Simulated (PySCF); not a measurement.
# TiBr₂: ligand-field states

Wanted: ligand-field states for TiBr₂.

Computed with PySCF 2.14.0 and routines of our own; the level stands in each step. Atoms count from 0.

## (1) The starting structure

3 atoms, charge 0, states of the metal's open shell are computed; geometry from: model geometry, bond lengths from ionic radii.

## (2) Ligand-field states: state-averaged CASSCF

The job: settings as JSON, then the geometry in Å.

```
{"job": {"kind": "lf", "basis": {"metal": "x2c-TZVPall", "ligand": "x2c-SVPall"}, "nevpt": true}, "charge": 0, "metal": "Ti", "open_shell": "d2"}
Ti     0.000000     0.000000     0.000000
Br     0.000000     0.000000     2.480000
Br     0.000000     0.000000    -2.480000
```

Level: state-averaged CASSCF of the metal d shell, SC-NEVPT2 on the averaged canonical orbitals, state-interaction spin-orbit coupling.

Command:

```
$ OMP_NUM_THREADS=1 python lf_run.py task.json out
```

One launch serves the whole session: the jobs run in the order shown.

The log of the run:

```text
basis functions 112, electrons 92, active (2e, 5o)
stage 1: DIIS on the effective Fock matrix, level shift 0.30
cycle   1  E = -6060.6328637504  dE = -6.061e+03  max|g| = 3.068e-01
cycle   2  E = -6060.7343966627  dE = -1.015e-01  max|g| = 3.443e-01
cycle   3  E = -6060.8347176343  dE = -1.003e-01  max|g| = 1.394e-01
cycle   4  E = -6060.8668288885  dE = -3.211e-02  max|g| = 6.373e-02
cycle   5  E = -6060.8804390700  dE = -1.361e-02  max|g| = 3.064e-02
cycle   6  E = -6060.8835008149  dE = -3.062e-03  max|g| = 1.778e-02
cycle   7  E = -6060.8846078483  dE = -1.107e-03  max|g| = 1.266e-02
cycle   8  E = -6060.8850619577  dE = -4.541e-04  max|g| = 5.334e-03
cycle   9  E = -6060.8851861396  dE = -1.242e-04  max|g| = 3.592e-03
cycle  10  E = -6060.8852261548  dE = -4.002e-05  max|g| = 3.371e-03
[... 6 cycles left out ...]
cycle  17  E = -6060.8852463313  dE = -8.629e-07  max|g| = 2.048e-03
cycle  18  E = -6060.8852467957  dE = -4.645e-07  max|g| = 1.904e-03
cycle  19  E = -6060.8852471036  dE = -3.079e-07  max|g| = 1.803e-03
cycle  20  E = -6060.8852474702  dE = -3.666e-07  max|g| = 1.677e-03
cycle  21  E = -6060.8852478668  dE = -3.966e-07  max|g| = 1.517e-03
cycle  22  E = -6060.8852478959  dE = -2.910e-08  max|g| = 1.494e-03
cycle  23  E = -6060.8852479265  dE = -3.056e-08  max|g| = 1.497e-03
cycle  24  E = -6060.8852480486  dE = -1.221e-07  max|g| = 1.458e-03
cycle  25  E = -6060.8852481605  dE = -1.119e-07  max|g| = 1.392e-03
cycle  26  E = -6060.8852482899  dE = -1.293e-07  max|g| = 1.329e-03
stage 2: quasi-Newton rotations from the point of smallest gradient
cycle  28  E = -6060.8852494744  dE = -1.185e-06  max|g| = 4.835e-04
cycle  29  E = -6060.8852496895  dE = -2.151e-07  max|g| = 1.327e-04
cycle  30  E = -6060.8852497040  dE = -1.443e-08  max|g| = 3.153e-05
cycle  31  E = -6060.8852497055  dE = -1.520e-09  max|g| = 6.660e-06
converged average energy = -6060.8852497055

 mult deg   label        CASSCF/cm-1   NEVPT2/cm-1
   3   2   3Deltag             0.0           0.0
   3   2   3Phig             100.6        2692.6
   3   1   3Sigmag-         1134.9        3118.9
   3   2   3Pig             1862.9        3729.4
   1   1   1Sigmag+         7501.3        7027.7
   1   2   1Deltag         12183.3       10132.9
   1   2   1Pig            10052.6       10564.1
   1   2   1Gammag         10764.6       11009.3
   3   1   3Sigmag-        11463.0       12026.4
   3   2   3Pig            14322.3       13114.6
   1   2   1Phig           15969.8       16402.5
   1   1   1Sigmag+        19370.3       17036.0
   1   2   1Pig            18569.4       17409.4
   1   2   1Deltag         19356.5       19902.4
   1   1   1Sigmag+        39777.9       34013.1

spin-orbit levels / cm-1
      0.00  x2  3Deltag 1.00
    109.87  x2  3Deltag 1.00
    226.49  x2  3Deltag 1.00
   2590.85  x2  3Phig 1.00
   2811.67  x2  3Phig 1.00
   3026.78  x2  3Phig 1.00
   3177.44  x1  3Sigmag- 0.93 3Pig 0.07
   3212.62  x2  3Sigmag- 0.97 3Pig 0.03
   3814.62  x1  3Pig 1.00
   3858.99  x1  3Pig 0.93 3Sigmag- 0.07
   3867.09  x2  3Pig 0.96 3Sigmag- 0.03
   3880.10  x2  3Pig 1.00
   7155.00  x1  1Sigmag+ 1.00
  10246.69  x2  1Deltag 1.00
  10667.85  x2  1Pig 0.99
  11127.65  x2  1Gammag 1.00
  12137.18  x1  3Sigmag- 1.00
  12151.27  x2  3Sigmag- 0.99
  13150.35  x1  3Pig 1.00
  13153.30  x1  3Pig 1.00
  13240.48  x2  3Pig 0.99
  13317.70  x2  3Pig 1.00
  16519.56  x2  1Phig 1.00
  17155.16  x1  1Sigmag+ 1.00
  17528.03  x2  1Pig 1.00
  20020.41  x2  1Deltag 1.00
  34133.61  x1  1Sigmag+ 1.00
```

Run time: 6.2 s. Hardware: 1 thread of Arm Neoverse V2, shared host; peak memory 0.27 GiB.

Key values:

| quantity | value |
| --- | --- |
| spin-orbit constant ζ | 111 cm⁻¹ |

Powder susceptibility:

| T (K) | χT (cm³ K/mol) | μ(eff) |
| --- | --- | --- |
| 2 | 0.012 | 0.31 |
| 5 | 0.030 | 0.49 |
| 10 | 0.060 | 0.69 |
| 20 | 0.121 | 0.98 |
| 30 | 0.182 | 1.21 |
| 50 | 0.311 | 1.58 |
| 75 | 0.470 | 1.94 |
| 100 | 0.613 | 2.21 |
| 150 | 0.833 | 2.58 |
| 200 | 0.984 | 2.81 |
| 250 | 1.092 | 2.96 |
| 300 | 1.173 | 3.06 |

Orbitals, density, ELF and potential are computed afterwards from the orbital file.

The spin density lies nearest to Ti0 98 %.

## (3) Ligand-field states: state-averaged CASSCF (bond angle at 170°)

The job: settings as JSON, then the geometry in Å.

```
{"job": {"kind": "lf", "basis": {"metal": "x2c-TZVPall", "ligand": "x2c-SVPall"}, "nevpt": true, "reuse": true}, "charge": 0, "metal": "Ti", "open_shell": "d2"}
Ti     0.000000     0.000000     0.000000
Br     0.216146     0.000000     2.470563
Br     0.216146     0.000000    -2.470563
```

Method: state-averaged CASSCF of the metal d shell, SC-NEVPT2 on the averaged canonical orbitals, state-interaction spin-orbit coupling.

The log of the run:

```text
basis functions 112, electrons 92, active (2e, 5o)
start from the orbitals of the previous structure
stage 1: DIIS on the effective Fock matrix, level shift 0.30
cycle   1  E = -6060.3686660674  dE = -6.060e+03  max|g| = 1.369e+00
cycle   2  E = -6060.8357643334  dE = -4.671e-01  max|g| = 3.757e-01
cycle   3  E = -6060.8762858745  dE = -4.052e-02  max|g| = 1.322e-01
cycle   4  E = -6060.8825732571  dE = -6.287e-03  max|g| = 4.720e-02
cycle   5  E = -6060.8842943729  dE = -1.721e-03  max|g| = 2.865e-02
cycle   6  E = -6060.8846892921  dE = -3.949e-04  max|g| = 1.672e-02
cycle   7  E = -6060.8848555396  dE = -1.662e-04  max|g| = 9.904e-03
cycle   8  E = -6060.8849133648  dE = -5.783e-05  max|g| = 5.157e-03
cycle   9  E = -6060.8849349431  dE = -2.158e-05  max|g| = 2.930e-03
cycle  10  E = -6060.8849413302  dE = -6.387e-06  max|g| = 1.736e-03
...
cycle  32  E = -6060.8849462810  dE = -2.287e-08  max|g| = 1.530e-04
cycle  33  E = -6060.8849462893  dE = -8.337e-09  max|g| = 1.297e-04
cycle  34  E = -6060.8849462925  dE = -3.195e-09  max|g| = 1.081e-04
cycle  35  E = -6060.8849462959  dE = -3.381e-09  max|g| = 1.025e-04
cycle  36  E = -6060.8849462965  dE = -6.530e-10  max|g| = 1.099e-04
cycle  37  E = -6060.8849462967  dE = -1.237e-10  max|g| = 1.093e-04
cycle  38  E = -6060.8849462991  dE = -2.447e-09  max|g| = 9.985e-05
cycle  39  E = -6060.8849463034  dE = -4.261e-09  max|g| = 5.471e-05
cycle  40  E = -6060.8849463046  dE = -1.240e-09  max|g| = 3.234e-05
stage 2: quasi-Newton rotations from the point of smallest gradient
cycle  42  E = -6060.8849463056  dE = -1.042e-09  max|g| = 9.656e-06
converged average energy = -6060.8849463056

 mult deg   label        CASSCF/cm-1   NEVPT2/cm-1
   3   1   3B2                 0.0           0.0
   3   1   3A1                 0.2           0.3
   3   2   3F                126.5        2691.3
   3   1   3B2              1165.3        3123.8
   3   2   3F               1880.2        3724.6
   1   1   1A1              7513.9        7023.0
   1   2   1D              12193.5       10139.1
   1   1   1B1             10063.2       10547.8
   1   1   1A2             10075.1       10562.7
   1   2   1G              10794.7       11014.4
   3   1   3B2             11479.2       12014.8
   3   1   3A2             14281.9       13059.1
   3   1   3B1             14389.7       13167.8
   1   2   1G              15982.6       16389.3
   1   1   1A2             18526.3       17355.0
   1   1   1B1             18641.7       17470.6
   1   1   1A1             19301.9       18343.2
   1   1   1A1             19415.7       18577.0
   1   1   1B2             19361.1       19881.2
   1   1   1A1             39776.1       33990.4

spin-orbit levels / cm-1
      0.00  x1  3B2 0.50 3A1 0.50
      0.11  x1  3B2 0.50 3A1 0.50
    110.02  x1  3B2 1.00
    110.32  x1  3A1 1.00
    227.07  x2  3A1 0.50 3B2 0.50
   2591.02  x1  3F 1.00
   2591.07  x1  3F 1.00
   2810.53  x2  3F 1.00
   3024.31  x2  3F 1.00
   3182.27  x1  3B2 0.92 3F 0.07
   3217.03  x1  3B2 0.96 3F 0.04
   3218.20  x1  3B2 0.97 3F 0.03
   3808.82  x1  3F 1.00
   3853.52  x1  3F 0.93 3B2 0.07
   3860.18  x1  3F 0.96 3B2 0.04
   3865.24  x1  3F 0.96 3B2 0.03
   3876.77  x1  3F 1.00
   3876.88  x1  3F 1.00
   7150.38  x1  1A1 1.00
  10253.02  x1  1D 1.00
  10253.11  x1  1D 1.00
  10651.88  x1  1B1 0.99
  10666.79  x1  1A2 0.99
  11132.89  x2  1G 1.00
  12126.11  x1  3B2 1.00
  12139.62  x1  3B2 0.99
  12140.04  x1  3B2 0.99
  13134.00  x1  3A2 0.77 3B1 0.23
  13136.81  x1  3A2 0.77 3B1 0.22
  13185.35  x1  3A2 0.99
```

Wall time 6 s (1 thread of Arm Neoverse V2, shared host); peak memory 0.27 GiB.

Warnings kept with the result: spin Hamiltonian not valid, low-lying orbital states.

From this job:

| quantity | value |
| --- | --- |
| spin-orbit constant ζ | 110 cm⁻¹ |

Powder susceptibility:

| T (K) | χT (cm³ K/mol) | μ(eff) |
| --- | --- | --- |
| 2 | 0.012 | 0.31 |
| 20 | 0.120 | 0.98 |
| 100 | 0.612 | 2.21 |
| 300 | 1.172 | 3.06 |

## (4) Ligand-field states: state-averaged CASSCF (bond angle at 160°)

The job: settings as JSON, then the geometry in Å.

```
{"job": {"kind": "lf", "basis": {"metal": "x2c-TZVPall", "ligand": "x2c-SVPall"}, "nevpt": true, "reuse": true}, "charge": 0, "metal": "Ti", "open_shell": "d2"}
Ti     0.000000     0.000000     0.000000
Br     0.430647     0.000000     2.442323
Br     0.430647     0.000000    -2.442323
```

Method: state-averaged CASSCF of the metal d shell, SC-NEVPT2 on the averaged canonical orbitals, state-interaction spin-orbit coupling.

The log of the run:

```text
basis functions 112, electrons 92, active (2e, 5o)
start from the orbitals of the previous structure
stage 1: DIIS on the effective Fock matrix, level shift 0.30
cycle   1  E = -6060.4112826287  dE = -6.060e+03  max|g| = 1.303e+00
cycle   2  E = -6060.8374093297  dE = -4.261e-01  max|g| = 3.414e-01
cycle   3  E = -6060.8755619812  dE = -3.815e-02  max|g| = 1.233e-01
cycle   4  E = -6060.8816348860  dE = -6.073e-03  max|g| = 4.722e-02
cycle   5  E = -6060.8833255788  dE = -1.691e-03  max|g| = 2.815e-02
cycle   6  E = -6060.8837154647  dE = -3.899e-04  max|g| = 1.649e-02
cycle   7  E = -6060.8838801565  dE = -1.647e-04  max|g| = 9.832e-03
cycle   8  E = -6060.8839381534  dE = -5.800e-05  max|g| = 5.166e-03
cycle   9  E = -6060.8839597548  dE = -2.160e-05  max|g| = 2.799e-03
cycle  10  E = -6060.8839661882  dE = -6.433e-06  max|g| = 1.705e-03
...
cycle  32  E = -6060.8839709287  dE = -2.480e-09  max|g| = 8.182e-05
cycle  33  E = -6060.8839709298  dE = -1.090e-09  max|g| = 8.706e-05
cycle  34  E = -6060.8839709307  dE = -9.068e-10  max|g| = 7.822e-05
cycle  35  E = -6060.8839709314  dE = -6.585e-10  max|g| = 7.428e-05
cycle  36  E = -6060.8839709327  dE = -1.358e-09  max|g| = 7.230e-05
cycle  37  E = -6060.8839709343  dE = -1.561e-09  max|g| = 5.471e-05
cycle  38  E = -6060.8839709354  dE = -1.075e-09  max|g| = 4.434e-05
cycle  39  E = -6060.8839709364  dE = -9.750e-10  max|g| = 2.720e-05
cycle  40  E = -6060.8839709367  dE = -3.911e-10  max|g| = 1.967e-05
stage 2: quasi-Newton rotations from the point of smallest gradient
cycle  42  E = -6060.8839709371  dE = -3.865e-10  max|g| = 4.692e-06
converged average energy = -6060.8839709371

 mult deg   label        CASSCF/cm-1   NEVPT2/cm-1
   3   1   3B2                 0.0           0.0
   3   1   3A1                 3.3           0.9
   3   2   3F                196.1        2675.9
   3   1   3B2              1259.7        3139.0
   3   1   3B1              1952.7        3715.1
   3   1   3A2              1928.6        3723.5
   1   1   1A1              7552.8        7009.3
   1   2   1D              12228.1       10167.2
   1   1   1B1             10095.1       10499.0
   1   1   1A2             10142.5       10558.0
   1   2   1G              10884.0       11019.4
   3   1   3B2             11528.7       11979.0
   3   1   3A2             14168.5       12899.8
   3   1   3B1             14587.2       13322.9
   1   2   1G              16020.8       16344.1
   1   1   1A2             18407.6       17205.0
   1   1   1B1             18853.9       17652.3
   1   1   1A1             19122.2       18020.5
   1   1   1A1             19572.3       18828.4
   1   1   1B2             19375.2       19818.2
   1   1   1A1             39774.9       33925.7

spin-orbit levels / cm-1
      0.00  x1  3B2 0.50 3A1 0.50
      0.41  x1  3B2 0.50 3A1 0.50
    110.49  x1  3B2 1.00
    111.45  x1  3A1 1.00
    228.60  x2  3A1 0.50 3B2 0.50
   2580.81  x1  3F 1.00
   2580.93  x1  3F 1.00
   2795.65  x1  3F 1.00
   2795.71  x1  3F 1.00
   3004.64  x2  3F 1.00
   3197.61  x1  3B2 0.92 3A2 0.04 3B1 0.04
   3231.74  x1  3B2 0.96 3A2 0.04
   3234.95  x1  3B2 0.97 3B1 0.03
   3800.15  x1  3B1 0.55 3A2 0.45
   3844.73  x1  3B1 0.63 3A2 0.29 3B2 0.07
   3852.63  x1  3B1 0.96 3B2 0.03
   3863.75  x1  3A2 0.96 3B2 0.04
   3876.23  x1  3A2 0.55 3B1 0.45
   3877.07  x1  3A2 0.67 3B1 0.33
   7137.06  x1  1A1 1.00
  10281.06  x1  1D 1.00
  10282.49  x1  1D 1.00
  10604.19  x1  1B1 0.99
  10662.97  x1  1A2 0.99
  11138.37  x2  1G 1.00
  12091.01  x1  3B2 1.00
  12103.49  x1  3B2 0.99
  12105.12  x1  3B2 0.99
  13005.30  x1  3A2 0.97 3B1 0.03
  13007.64  x1  3A2 0.96 3B1 0.03
```

It took 6 s on 1 thread of Arm Neoverse V2, shared host; peak memory 0.27 GiB.

Warnings kept with the result: spin Hamiltonian not valid, low-lying orbital states.

In short:

| quantity | value |
| --- | --- |
| spin-orbit constant ζ | 110 cm⁻¹ |

Powder susceptibility:

| T (K) | χT (cm³ K/mol) | μ(eff) |
| --- | --- | --- |
| 2 | 0.012 | 0.31 |
| 20 | 0.120 | 0.98 |
| 100 | 0.608 | 2.21 |
| 300 | 1.169 | 3.06 |

## (5) Ligand-field states: state-averaged CASSCF (bond angle at 150°)

The job: settings as JSON, then the geometry in Å.

```
{"job": {"kind": "lf", "basis": {"metal": "x2c-TZVPall", "ligand": "x2c-SVPall"}, "nevpt": true, "reuse": true}, "charge": 0, "metal": "Ti", "open_shell": "d2"}
Ti     0.000000     0.000000     0.000000
Br     0.641871     0.000000     2.395496
Br     0.641871     0.000000    -2.395496
```

With the program's defaults for keys left out, this is: state-averaged CASSCF of the metal d shell, SC-NEVPT2 on the averaged canonical orbitals, state-interaction spin-orbit coupling.

The log of the run:

```text
basis functions 112, electrons 92, active (2e, 5o)
start from the orbitals of the previous structure
stage 1: DIIS on the effective Fock matrix, level shift 0.30
cycle   1  E = -6060.4544146144  dE = -6.060e+03  max|g| = 1.176e+00
cycle   2  E = -6060.8390013930  dE = -3.846e-01  max|g| = 2.929e-01
cycle   3  E = -6060.8742360897  dE = -3.523e-02  max|g| = 1.087e-01
cycle   4  E = -6060.8799179600  dE = -5.682e-03  max|g| = 4.409e-02
cycle   5  E = -6060.8815650620  dE = -1.647e-03  max|g| = 2.579e-02
cycle   6  E = -6060.8819364055  dE = -3.713e-04  max|g| = 1.522e-02
cycle   7  E = -6060.8820969912  dE = -1.606e-04  max|g| = 9.160e-03
cycle   8  E = -6060.8821555316  dE = -5.854e-05  max|g| = 4.849e-03
cycle   9  E = -6060.8821772059  dE = -2.167e-05  max|g| = 2.637e-03
cycle  10  E = -6060.8821837035  dE = -6.498e-06  max|g| = 1.645e-03
...
cycle  34  E = -6060.8821883637  dE = -1.753e-09  max|g| = 1.728e-04
cycle  35  E = -6060.8821883660  dE = -2.274e-09  max|g| = 1.590e-04
cycle  36  E = -6060.8821883682  dE = -2.210e-09  max|g| = 1.465e-04
cycle  37  E = -6060.8821883701  dE = -1.893e-09  max|g| = 1.307e-04
cycle  38  E = -6060.8821883715  dE = -1.467e-09  max|g| = 1.220e-04
cycle  39  E = -6060.8821883728  dE = -1.318e-09  max|g| = 1.154e-04
cycle  40  E = -6060.8821883739  dE = -1.073e-09  max|g| = 1.076e-04
stage 2: quasi-Newton rotations from the point of smallest gradient
cycle  42  E = -6060.8821883838  dE = -9.843e-09  max|g| = 2.289e-05
cycle  43  E = -6060.8821883850  dE = -1.257e-09  max|g| = 1.452e-05
cycle  44  E = -6060.8821883852  dE = -2.037e-10  max|g| = 2.919e-06
converged average energy = -6060.8821883852

 mult deg   label        CASSCF/cm-1   NEVPT2/cm-1
   3   1   3B2                 0.0           0.0
   3   1   3A1                13.9           5.7
   3   2   3F                284.9        2621.5
   3   1   3B2              1421.7        3171.1
   3   1   3B1              2089.7        3726.4
   3   1   3A2              2037.0        3744.5
   1   1   1A1              7619.6        6992.5
   1   2   1D              12295.5       10248.8
   1   1   1B1             10145.7       10417.6
   1   1   1A2             10251.7       10548.3
   1   2   1G              11026.6       10997.7
   3   1   3B2             11610.4       11919.2
   3   1   3A2             14000.7       12657.8
   3   1   3B1             14898.8       13569.3
   1   1   1A2             16075.1       16242.1
   1   1   1B1             16085.4       16266.5
   1   1   1A2             18242.1       17004.5
   1   1   1A1             18840.2       17690.9
   1   1   1B1             19189.1       17946.3
   1   1   1A1             19825.8       19045.4
   1   1   1B2             19397.0       19713.0
   1   1   1A1             39783.2       33831.5

spin-orbit levels / cm-1
      0.00  x1  3B2 0.51 3A1 0.49
      0.78  x1  3B2 0.51 3A1 0.49
    109.17  x1  3B2 1.00
    114.95  x1  3A1 1.00
    230.77  x1  3A1 0.51 3B2 0.49
    230.80  x1  3A1 0.51 3B2 0.48
   2534.29  x1  3F 1.00
   2534.73  x1  3F 1.00
   2739.83  x1  3F 1.00
   2740.34  x1  3F 1.00
   2939.34  x1  3F 1.00
   2939.38  x1  3F 1.00
   3229.52  x1  3B2 0.92 3A2 0.04 3B1 0.04
   3262.28  x1  3B2 0.96 3A2 0.04
   3268.19  x1  3B2 0.97 3B1 0.03
   3806.95  x1  3B1 0.59 3A2 0.41
   3849.84  x1  3B1 0.68 3A2 0.24 3B2 0.07
   3861.21  x1  3B1 0.97 3B2 0.03
   3884.64  x1  3A2 0.96 3B2 0.04
   3900.52  x1  3A2 0.59 3B1 0.40
   3902.66  x1  3A2 0.71 3B1 0.28
   7118.85  x1  1A1 1.00
  10358.87  x1  1D 1.00
  10365.17  x1  1D 1.00
  10522.45  x1  1B1 0.99
  10652.66  x1  1A2 0.99
  11115.42  x1  1G 1.00
  11115.55  x1  1G 1.00
  12030.23  x1  3B2 0.99
  12041.21  x1  3B2 0.99
```

It took 6.2 s on 1 thread of Arm Neoverse V2, shared host; peak memory 0.27 GiB.

Warnings kept with the result: spin Hamiltonian not valid, low-lying orbital states.

In short:

| quantity | value |
| --- | --- |
| spin-orbit constant ζ | 109 cm⁻¹ |

Powder susceptibility:

| T (K) | χT (cm³ K/mol) | μ(eff) |
| --- | --- | --- |
| 2 | 0.012 | 0.31 |
| 20 | 0.119 | 0.97 |
| 100 | 0.603 | 2.19 |
| 300 | 1.164 | 3.05 |

[end of part 1 of 2]
